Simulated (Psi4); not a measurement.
# CHAuO (Au(CO)H) at wB97/def2-SV(P) (density fitting, core potential)

What is the vertical singlet–triplet gap of CHAuO (Au(CO)H) at wB97/def2-SV(P) (density fitting, core potential)? 

The calculation is run with Psi4 1.11.

3 further runs of the same task are left out: 3 set aside as unsound or not needed.

## (1) Starting point

The species is CHAuO (4 atoms), meant as a singlet with charge 0. As SMILES, `[H][Au]<-[C-]#[O+]`. The shape comes from GFN2-xTB, which is rough for such elements, and wasn't checked as a minimum.

Bond lengths: Au1–C2 1.890 Å, C2–O3 1.136 Å, Au1–H4 1.452 Å. Angles: Au1–C2–O3 149.2°, C2–Au1–H4 166.0°.

## (2) The energy at wB97/def2-SV(P) (density fitting, core potential)

The input, input.json:

```json
{
 "schema_name": "qcschema_input",
 "schema_version": 1,
 "molecule": {
  "schema_name": "qcschema_molecule",
  "schema_version": 2,
  "symbols": ["Au", "C", "O", "H"],
  "geometry": [-0.3615802, 0.35262289, -1.56193423, -0.28209832, 0.22504748, 2.00626553, 0.57364526, -0.57901208, 3.80373523, 0.07005215, 0.00134171, -4.24804764],
  "molecular_charge": 0,
  "molecular_multiplicity": 1
 },
 "driver": "energy",
 "model": {
  "method": "wb97",
  "basis": "def2-SV(P)"
 },
 "keywords": {}
}
```

Run with:

```
$ psi4 --qcschema input.json -n 1 --memory 1600MB
```

stdout:

```text
Psi4 1.11 release

   => Loading Basis Set <=

    Name: DEF2-SV(P)
    Role: ORBITAL
    Keyword: BASIS

    !!!  WARNING: ECP capability is in beta. Please check occupations closely.  !!!

         ---------------------------------------------------------
                                   SCF
                              RKS Reference
                        1 Threads,   1525 MiB Core
         ---------------------------------------------------------

  ==> Geometry <==

    Molecular point group: c1
    Full point group: C1

    Geometry (in Bohr), charge = 0, multiplicity = 1:

       Center              X                  Y                   Z               Mass
    ------------   -----------------  -----------------  -----------------  -----------------
         AU          -0.072344531842     0.074286002838    -0.557308824565   196.966568790000
         C            0.007137348158    -0.053289407162     3.010890935435    12.000000000000
         O            0.862880928158    -0.857348967162     4.808360635435    15.994914619570
         H            0.359287818158    -0.276995177162    -3.243422234565     1.007825032230

  Running in c1 symmetry.

  Rotational constants: A =     10.41967  B =      0.10550  C =      0.10444 [cm^-1]
  Rotational constants: A = 312373.79819  B =   3162.76942  C =   3131.06752 [MHz]
  Nuclear repulsion =   90.657718375121803

  Charge       = 0
  Multiplicity = 1
  Electrons    = 34
  Nalpha       = 17
  Nbeta        = 17

  ==> Algorithm <==

  SCF Algorithm Type is DF.
  DIIS enabled.
  MOM disabled.
  Fractional occupation disabled.
  Guess Type is SAD.
  Energy threshold   = 1.00e-06
  Density threshold  = 1.00e-06
  Integral threshold = 1.00e-12

  ==> Primary Basis <==

  Basis Set: DEF2-SV(P)
    Blend: DEF2-SV(P)
    Number of shells: 25
    Number of basis functions: 55
    Number of Cartesian functions: 59
    Spherical Harmonics?: true
    Max angular momentum: 2

  Core potential: DEF2-SV(P)
    Number of shells: 4
    Number of ECP primitives: 14
    Number of ECP core electrons: 60
    Max angular momentum: 3

  ==> DFT Potential <==

   => LibXC <=

    Version 7.1.2

   => Composite Functional: WB97 <=

    wB97 GGA Exchange-Correlation Functional

    Deriv               =              1
    GGA                 =           TRUE
    Meta                =          FALSE

    Exchange Hybrid     =          FALSE
    MP2 Hybrid          =          FALSE

   => Exchange-Correlation Functionals <=

    1.0000   wB97 range-separated functional

   => Exact (HF) Exchange <=

    1.0000            HF,LR [omega = 0.4000]

   => LibXC Density Thresholds  <==

    XC_HYB_GGA_XC_WB97:  1.00E-14

   => Molecular Quadrature <=

    Radial Scheme          =       TREUTLER
    Pruning Scheme         =           NONE
    Nuclear Scheme         =       TREUTLER

    Blocking Scheme        =         OCTREE
    BS radius alpha        =              1
    Pruning alpha          =              1
    Radial Points          =             75
    Spherical Points       =            302
    Total Points           =          87468
    Total Blocks           =            714
    Max Points             =            256
    Max Functions          =             55
    Weights Tolerance      =       1.00E-15

   => Loading Basis Set <=

    Name: (DEF2-SV(P) AUX)
    Role: JKFIT
    Keyword: DF_BASIS_SCF

  ==> Integral Setup <==

  DFHelper Memory: AOs need 0.030 GiB; user supplied 1.002 GiB.
  SCF_SUBTYPE=INCORE selected. In-core MEM_DF algorithm will be used.
  Using in-core AOs.

  ==> MemDFJK: Density-Fitted J/K Matrices <==

    J tasked:                   Yes
    K tasked:                    No
    wK tasked:                  Yes
    Omega:                4.000E-01
    Memory [MiB]:              1026
    Algorithm:                 Core
    Schwarz Cutoff:           1E-12
    Mask sparsity (%):       0.9917
    Fitting Condition:        1E-10

   => Auxiliary Basis Set <=

  Basis Set: (DEF2-SV(P) AUX)
    Blend: DEF2-UNIVERSAL-JKFIT
    Number of shells: 107
    Number of basis functions: 417
    Number of Cartesian functions: 567
    Spherical Harmonics?: true
    Max angular momentum: 6

  Cached 100.0% of DFT collocation blocks in 0.115 [GiB].

  Minimum eigenvalue in the overlap matrix is 9.4674724546E-03.
  Reciprocal condition number of the overlap matrix is 2.2802371795E-03.
    Using symmetric orthogonalization.

  ==> Pre-Iterations <==

  SCF Guess: Superposition of Atomic Densities via on-the-fly atomic UHF (no occupation information).

   -------------------------
    Irrep   Nso     Nmo
   -------------------------
     A         55      55
   -------------------------
    Total      55      55
   -------------------------

  ==> Iterations <==

                           Total Energy        Delta E     RMS |[F,P]|

   @DF-RKS iter SAD:  -248.74428787390821   -2.48744e+02   0.00000e+00
   @DF-RKS iter   1:  -249.48495513899599   -7.40667e-01   5.57700e-03 ADIIS/DIIS
   @DF-RKS iter   2:  -249.47608452107042    8.87062e-03   7.16420e-03 ADIIS/DIIS
   @DF-RKS iter   3:  -249.53096372786814   -5.48792e-02   7.37199e-04 ADIIS/DIIS
   @DF-RKS iter   4:  -249.53204580784148   -1.08208e-03   1.55799e-04 ADIIS/DIIS
   @DF-RKS iter   5:  -249.53213720139209   -9.13936e-05   1.17138e-04 ADIIS/DIIS
   @DF-RKS iter   6:  -249.53216128427636   -2.40829e-05   1.64159e-05 DIIS
   @DF-RKS iter   7:  -249.53216283691052   -1.55263e-06   3.41431e-06 DIIS
   @DF-RKS iter   8:  -249.53216292036083   -8.34503e-08   9.97137e-07 DIIS
  Energy and wave function converged.

  ==> Post-Iterations <==

   Electrons on quadrature grid:
      Ntotal   =   34.0000008166 ; deviation = 8.166e-07

    Orbital Energies [Eh]
    ---------------------

    Doubly Occupied:

       1A    -19.146437     2A    -10.317566     3A     -4.276880
       4A     -2.502649     5A     -2.467930     6A     -2.467600
       7A     -1.316354     8A     -0.763383     9A     -0.680979
      10A     -0.642638    11A     -0.639776    12A     -0.494264
      13A     -0.476691    14A     -0.457215    15A     -0.449535
      16A     -0.449416    17A     -0.374877

    Virtual:

      18A      0.011707    19A      0.013583    20A      0.086156
      21A      0.117228    22A      0.144495    23A      0.187471
      24A      0.262567    25A      0.400986    26A      0.540148
      27A      0.540694    28A      0.544322    29A      0.558676
      30A      0.574688    31A      0.638070    32A      0.647481
      33A      0.740202    34A      0.780631    35A      0.851042
      36A      0.856675    37A      0.957326    38A      1.077002
      39A      1.107858    40A      1.140456    41A      1.335631
      42A      1.496580    43A      1.693397    44A      1.708818
      45A      1.739010    46A      1.973645    47A      2.130469
      48A      2.546313    49A      2.671995    50A      2.675555
      51A      3.218859    52A      3.253690    53A      3.687323
      54A     43.002964    55A    202.581042

    Final Occupation by Irrep:
              A
    DOCC [    17 ]
    NA   [    17 ]
    NB   [    17 ]

  @DF-RKS Final Energy:  -249.53216292036083

   => Energetics <=

    Nuclear Repulsion Energy =             90.6577183751218030
    One-Electron Energy =                -571.8317440577089883
    Two-Electron Energy =                 251.9410051357738780
    DFT Exchange-Correlation Energy =     -20.2991423735475500
    Empirical Dispersion Energy =           0.0000000000000000
    VV10 Nonlocal Energy =                  0.0000000000000000
    Total Energy =                       -249.5321629203608325

Computation Completed

Properties will be evaluated at   0.000000,   0.000000,   0.000000 [a0]

Properties computed using the SCF density matrix

 Multipole Moments:

 ------------------------------------------------------------------------------------
     Multipole            Electronic (a.u.)      Nuclear  (a.u.)        Total (a.u.)
 ------------------------------------------------------------------------------------

 L = 1.  Multiply by 2.5417464519 to convert [e a0] to [Debye]
 Dipole X            :         -6.0745762            5.9306132           -0.1439630
 Dipole Y            :          6.1595286           -6.0440893            0.1154393
 Dipole Z            :        -41.7045783           42.6999408            0.9953625
 Magnitude           :                                                    1.0123231

 ------------------------------------------------------------------------------------

	total time  =          3 seconds =       0.05 minutes

    Psi4 run time: 0:00:03.17
```

The result, in JSON:

```text
{
 "driver": "energy",
 "model": {
  "method": "wb97",
  "basis": "def2-SV(P)"
 },
 "success": true,
 "return_result": -249.53216292036083,
 "properties": {
  "calcinfo_nbasis": 55,
  "calcinfo_nmo": 55,
  "calcinfo_nalpha": 17,
  "calcinfo_nbeta": 17,
  "calcinfo_natom": 4,
  "nuclear_repulsion_energy": 90.6577183751218,
  "return_energy": -249.53216292036083,
  "scf_one_electron_energy": -571.831744057709,
  "scf_two_electron_energy": 251.94100513577388,
  "scf_xc_energy": -20.29914237354755,
  "scf_dipole_moment": [-0.14396299110438449, 0.11543932983447114, 0.9953625207115664],
  "scf_total_energy": -249.53216292036083,
  "scf_iterations": 8
 }
}
```

It took 4.5 s on 1 thread of Intel Xeon Platinum 8259CL at 2.50GHz (Skylake/Cascade Lake), shared host; peak memory 0.35 GiB.

## (3) The triplet at the same level

The input, input.dat:

```
memory 1.6 GB

molecule {
  0 3
  Au    -0.36158020     0.35262289    -1.56193423
  C     -0.28209832     0.22504748     2.00626553
  O      0.57364526    -0.57901208     3.80373523
  H      0.07005215     0.00134171    -4.24804764
  units au
}

set {
  reference uks
}

energy("wb97/def2-SV(P)")
```

Run with:

```
$ psi4 -i input.dat -o output.dat -n 1
```

output.dat:

```text
Psi4 1.11 release

   => Loading Basis Set <=

    Name: DEF2-SV(P)
    Role: ORBITAL
    Keyword: BASIS

    !!!  WARNING: ECP capability is in beta. Please check occupations closely.  !!!

         ---------------------------------------------------------
                                   SCF
                              UKS Reference
                        1 Threads,   1525 MiB Core
         ---------------------------------------------------------

  ==> Geometry <==

    Molecular point group: c1
    Full point group: C1

    Geometry (in Bohr), charge = 0, multiplicity = 3:

       Center              X                  Y                   Z               Mass
    ------------   -----------------  -----------------  -----------------  -----------------
         AU          -0.072344531842     0.074286002838    -0.557308824565   196.966568790000
         C            0.007137348158    -0.053289407162     3.010890935435    12.000000000000
         O            0.862880928158    -0.857348967162     4.808360635435    15.994914619570
         H            0.359287818158    -0.276995177162    -3.243422234565     1.007825032230

  Running in c1 symmetry.

  Rotational constants: A =     10.41967  B =      0.10550  C =      0.10444 [cm^-1]
  Rotational constants: A = 312373.79819  B =   3162.76942  C =   3131.06752 [MHz]
  Nuclear repulsion =   90.657718375121803

  Charge       = 0
  Multiplicity = 3
  Electrons    = 34
  Nalpha       = 18
  Nbeta        = 16

  ==> Algorithm <==

  SCF Algorithm Type is DF.
  DIIS enabled.
  MOM disabled.
  Fractional occupation disabled.
  Guess Type is SAD.
  Energy threshold   = 1.00e-06
  Density threshold  = 1.00e-06
  Integral threshold = 1.00e-12

  ==> Primary Basis <==

  Basis Set: DEF2-SV(P)
    Blend: DEF2-SV(P)
    Number of shells: 25
    Number of basis functions: 55
    Number of Cartesian functions: 59
    Spherical Harmonics?: true
    Max angular momentum: 2

  Core potential: DEF2-SV(P)
    Number of shells: 4
    Number of ECP primitives: 14
    Number of ECP core electrons: 60
    Max angular momentum: 3

  ==> DFT Potential <==

   => LibXC <=

    Version 7.1.2

   => Composite Functional: WB97 <=

    wB97 GGA Exchange-Correlation Functional

    Deriv               =              1
    GGA                 =           TRUE
    Meta                =          FALSE

    Exchange Hybrid     =          FALSE
    MP2 Hybrid          =          FALSE

   => Exchange-Correlation Functionals <=

    1.0000   wB97 range-separated functional

   => Exact (HF) Exchange <=

    1.0000            HF,LR [omega = 0.4000]

   => LibXC Density Thresholds  <==

    XC_HYB_GGA_XC_WB97:  1.00E-14

   => Molecular Quadrature <=

    Radial Scheme          =       TREUTLER
    Pruning Scheme         =           NONE
    Nuclear Scheme         =       TREUTLER

    Blocking Scheme        =         OCTREE
    BS radius alpha        =              1
    Pruning alpha          =              1
    Radial Points          =             75
    Spherical Points       =            302
    Total Points           =          87468
    Total Blocks           =            714
    Max Points             =            256
    Max Functions          =             55
    Weights Tolerance      =       1.00E-15

   => Loading Basis Set <=

    Name: (DEF2-SV(P) AUX)
    Role: JKFIT
    Keyword: DF_BASIS_SCF

  ==> Integral Setup <==

  DFHelper Memory: AOs need 0.030 GiB; user supplied 1.002 GiB.
  SCF_SUBTYPE=INCORE selected. In-core MEM_DF algorithm will be used.
  Using in-core AOs.

  ==> MemDFJK: Density-Fitted J/K Matrices <==

    J tasked:                   Yes
    K tasked:                    No
    wK tasked:                  Yes
    Omega:                4.000E-01
    Memory [MiB]:              1026
    Algorithm:                 Core
    Schwarz Cutoff:           1E-12
    Mask sparsity (%):       0.9917
    Fitting Condition:        1E-10

   => Auxiliary Basis Set <=

  Basis Set: (DEF2-SV(P) AUX)
    Blend: DEF2-UNIVERSAL-JKFIT
    Number of shells: 107
    Number of basis functions: 417
    Number of Cartesian functions: 567
    Spherical Harmonics?: true
    Max angular momentum: 6

  Cached 100.0% of DFT collocation blocks in 0.115 [GiB].

  Minimum eigenvalue in the overlap matrix is 9.4674724546E-03.
  Reciprocal condition number of the overlap matrix is 2.2802371795E-03.
    Using symmetric orthogonalization.

  ==> Pre-Iterations <==

  SCF Guess: Superposition of Atomic Densities via on-the-fly atomic UHF (no occupation information).

   -------------------------
    Irrep   Nso     Nmo
   -------------------------
     A         55      55
   -------------------------
    Total      55      55
   -------------------------

  ==> Iterations <==

                           Total Energy        Delta E     RMS |[F,P]|

   @DF-UKS iter SAD:  -248.74428787390821   -2.48744e+02   0.00000e+00
   @DF-UKS iter   1:  -249.21327270663070   -4.68985e-01   9.32559e-03 ADIIS/DIIS
   @DF-UKS iter   2:  -249.21123163350950    2.04107e-03   1.08859e-02 ADIIS/DIIS
   @DF-UKS iter   3:  -249.35673027870078   -1.45499e-01   1.59207e-03 ADIIS/DIIS
   @DF-UKS iter   4:  -249.36074461049256   -4.01433e-03   6.92627e-04 ADIIS/DIIS
   @DF-UKS iter   5:  -249.36209889724091   -1.35429e-03   1.70957e-04 ADIIS/DIIS
   @DF-UKS iter   6:  -249.36238703458318   -2.88137e-04   1.00223e-04 ADIIS/DIIS
   @DF-UKS iter   7:  -249.36248376987569   -9.67353e-05   5.67179e-05 DIIS
   @DF-UKS iter   8:  -249.36253728421724   -5.35143e-05   3.60020e-05 DIIS
   @DF-UKS iter   9:  -249.36258003659808   -4.27524e-05   1.80242e-05 DIIS
   @DF-UKS iter  10:  -249.36259218753739   -1.21509e-05   7.79864e-06 DIIS
   @DF-UKS iter  11:  -249.36259381431495   -1.62678e-06   4.24421e-06 DIIS
   @DF-UKS iter  12:  -249.36259427361941   -4.59304e-07   2.30757e-06 DIIS
   @DF-UKS iter  13:  -249.36259447614668   -2.02527e-07   1.15315e-06 DIIS
   @DF-UKS iter  14:  -249.36259452191541   -4.57687e-08   9.23587e-07 DIIS
  Energy and wave function converged.

  ==> Post-Iterations <==

   Electrons on quadrature grid:
      Nalpha   =   18.0000008314 ; deviation = 8.314e-07
      Nbeta    =   16.0000003142 ; deviation = 3.142e-07
      Ntotal   =   34.0000011456 ; deviation = 1.146e-06

   @Spin Contamination Metric:   4.431832467E-03
   @S^2 Expected:                2.000000000E+00
   @S^2 Observed:                2.004431832E+00
   @S   Expected:                1.000000000E+00
   @S   Observed:                1.000000000E+00

    Orbital Energies [Eh]
    ---------------------

    Alpha Occupied:

       1A    -19.037426     2A    -10.199555     3A     -4.347205
       4A     -2.573631     5A     -2.539108     6A     -2.538541
       7A     -1.221088     8A     -0.746930     9A     -0.626767
      10A     -0.594399    11A     -0.580853    12A     -0.527980
      13A     -0.523537    14A     -0.521720    15A     -0.512336
      16A     -0.493801    17A     -0.456173    18A     -0.200841

    Alpha Virtual:

      19A      0.022312    20A      0.062346    21A      0.134370
      22A      0.147781    23A      0.155320    24A      0.245499
      25A      0.411300    26A      0.508027    27A      0.508232
      28A      0.528024    29A      0.554729    30A      0.603774
      31A      0.628637    32A      0.657624    33A      0.737927
      34A      0.811559    35A      0.813983    36A      0.870367
      37A      0.994071    38A      1.066441    39A      1.171560
      40A      1.177484    41A      1.344098    42A      1.564954
      43A      1.765716    44A      1.781070    45A      1.813078
      46A      2.028218    47A      2.069372    48A      2.617596
      49A      2.756605    50A      2.760385    51A      3.303963
      52A      3.336971    53A      3.775797    54A     42.937014
      55A    202.509706

    Beta Occupied:

       1A    -19.033434     2A    -10.197767     3A     -4.337199
       4A     -2.557594     5A     -2.529551     6A     -2.527168
       7A     -1.206826     8A     -0.717031     9A     -0.605631
      10A     -0.572479    11A     -0.563471    12A     -0.511589
      13A     -0.510354    14A     -0.502054    15A     -0.487182
      16A     -0.461762

    Beta Virtual:

      17A     -0.155675    18A      0.038035    19A      0.054899
      20A      0.134101    21A      0.164651    22A      0.166076
      23A      0.194715    24A      0.275734    25A      0.411638
      26A      0.488515    27A      0.489277    28A      0.546032
      29A      0.549798    30A      0.600616    31A      0.643865
      32A      0.663885    33A      0.748976    34A      0.830189
      35A      0.831057    36A      0.887578    37A      0.999532
      38A      1.074945    39A      1.176656    40A      1.192525
      41A      1.361645    42A      1.570158    43A      1.801331
      44A      1.816384    45A      1.824100    46A      2.049479
      47A      2.079587    48A      2.638239    49A      2.781943
      50A      2.785337    51A      3.312307    52A      3.365086
      53A      3.788132    54A     42.937305    55A    202.519047

    Final Occupation by Irrep:
              A
    DOCC [    16 ]
    SOCC [     2 ]
    NA   [    18 ]
    NB   [    16 ]

  @DF-UKS Final Energy:  -249.36259452191541

   => Energetics <=

    Nuclear Repulsion Energy =             90.6577183751218030
    One-Electron Energy =                -571.7739532355002439
    Two-Electron Energy =                 252.0743793356515141
    DFT Exchange-Correlation Energy =     -20.3207389971884993
    Empirical Dispersion Energy =           0.0000000000000000
    VV10 Nonlocal Energy =                  0.0000000000000000
    Total Energy =                       -249.3625945219154119

  UHF NO Occupations:
  HONO-2 :   16  A 1.9988403
  HONO-1 :   17  A 1.0000000
  HONO-0 :   18  A 1.0000000
  LUNO+0 :   19  A 0.0011597
  LUNO+1 :   20  A 0.0005017
  LUNO+2 :   21  A 0.0002713
  LUNO+3 :   22  A 0.0000931

Computation Completed

Properties will be evaluated at   0.000000,   0.000000,   0.000000 [a0]

Properties computed using the SCF density matrix

 Multipole Moments:

 ------------------------------------------------------------------------------------
     Multipole            Electronic (a.u.)      Nuclear  (a.u.)        Total (a.u.)
 ------------------------------------------------------------------------------------

 L = 1.  Multiply by 2.5417464519 to convert [e a0] to [Debye]
 Dipole X            :         -5.9911969            5.9306132           -0.0605837
 Dipole Y            :          6.1060600           -6.0440893            0.0619707
 Dipole Z            :        -43.8993157           42.6999408           -1.1993749
 Magnitude           :                                                    1.2025019

 ------------------------------------------------------------------------------------

	total time  =          7 seconds =       0.12 minutes

    Psi4 run time: 0:00:07.20
```

Run time: 8.7 s. Hardware: 1 thread of Intel Xeon Platinum 8259CL at 2.50GHz (Skylake/Cascade Lake), shared host; peak memory 0.35 GiB.

## (4) Summary of results

Level: wB97/def2-SV(P) (density fitting, core potential).

| quantity | value |
| --- | --- |
| singlet: total energy | -249.53216 Eh |
| singlet: dipole moment | 2.57 D |
| singlet: HOMO energy | -10.20 eV |
| singlet: LUMO energy | 0.32 eV |
| singlet: HOMO–LUMO gap | 10.52 eV |
| triplet: total energy | -249.36259 Eh |
| triplet: dipole moment | 3.06 D |
| triplet: HOMO energy (highest over α and β) | -5.47 eV |
| triplet: LUMO energy (lowest over α and β) | -4.24 eV |
| triplet: ⟨S²⟩ | 2.004 |
| vertical energy of the triplet above the singlet | 4.614 eV |

In words: At this shape the triplet lies 4.61 eV (106 kcal/mol) above the singlet.
